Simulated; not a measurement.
Debugging an active-space calculation of BrClZn, SMILES [Cl][Zn][Br] (the DFT code, driven from Python).

`cas_brclzn.py`
```python
"""Static correlation in BrClZn: natural occupations of an active space."""

import warnings

import dft as az


def main() -> None:
    warnings.simplefilter("ignore", az.DeckWarning)

    geometry_ang = [
        ("Cl", [-1.755, 0.7459, -0.8879]),
        ("Zn", [0.0491, 0.1723, 0.0484]),
        ("Br", [1.695, -0.9831, 0.8262]),
    ]
    brclzn = az.Crystal.molecule()
    for symbol, xyz in geometry_ang:
        brclzn = brclzn.atom(symbol, xyz)

    calculation = (
        brclzn.calculation()
        .basis(gaussian="def2-SVP")
        .correlation(active_electrons=6, active_orbitals=6)
    )
    for method in [None]:
        rep = (calculation if method is None else calculation.correlation(method)).run(threads=1, backend="cpu").report
        space = rep["configurations"]
        state = space["states"][0]
        print(method or "casscf", f"total {rep['energy_ev'] / 27.211386246:.6f} Ha, active-space state {state['energy']['hartree']:.6f} Ha, mean field {rep['reference_energy_ev'] / 27.211386246:.6f} Ha")
        print("  determinants", state["n_determinants"], " natural occupations", [round(n, 3) for n in space["natural_occupations"]])
    print("effectively unpaired electrons, sum of min(n, 2 - n):", round(sum(min(n, 2 - n) for n in space["natural_occupations"]), 3))


if __name__ == "__main__":
    main()
```

`python cas_brclzn.py` gives:
```text
Traceback (most recent call last):
  File "cas_brclzn.py", line 35, in <module>
    main()
    ~~~~^^
  File "cas_brclzn.py", line 29, in main
    print(method or "casscf", f"total {rep['energy_ev'] / 27.211386246:.6f} Ha, active-space state {state['energy']['hartree']:.6f} Ha, mean field {rep['reference_energy_ev'] / 27.211386246:.6f} Ha")
                                       ~~~^^^^^^^^^^^^^
KeyError: 'energy_ev'
```

Find the fault and give the corrected script.

The fault: the report has no such key (the free energy stands under free_energy_ev). The correction:

```diff
--- before
+++ after
@@ -28,3 +28,3 @@
         state = space["states"][0]
-        print(method or "casscf", f"total {rep['energy_ev'] / 27.211386246:.6f} Ha, active-space state {state['energy']['hartree']:.6f} Ha, mean field {rep['reference_energy_ev'] / 27.211386246:.6f} Ha")
+        print(method or "casscf", f"total {rep['free_energy_ev'] / 27.211386246:.6f} Ha, active-space state {state['energy']['hartree']:.6f} Ha, mean field {rep['reference_energy_ev'] / 27.211386246:.6f} Ha")
         print("  determinants", state["n_determinants"], " natural occupations", [round(n, 3) for n in space["natural_occupations"]])
```

After the fix:

`python cas_brclzn.py` gives:
```text
casscf total -4809.180114 Ha, active-space state -4809.180114 Ha, mean field -4809.137466 Ha
  determinants 400  natural occupations [1.988, 1.988, 1.975, 0.019, 0.015, 0.015]
effectively unpaired electrons, sum of min(n, 2 - n): 0.099
```

Total energies depend on the basis set; only differences at equal settings carry meaning. The geometry is a force-field or estimated start, not a minimum of this method, and the basis set is short of its limit. The active space starts as a window about the frontier orbitals and is then optimised, not chosen by chemistry. Timing: 11 s on 1 thread of Arm Neoverse V1 (shared host), peak memory 0.28 GiB.
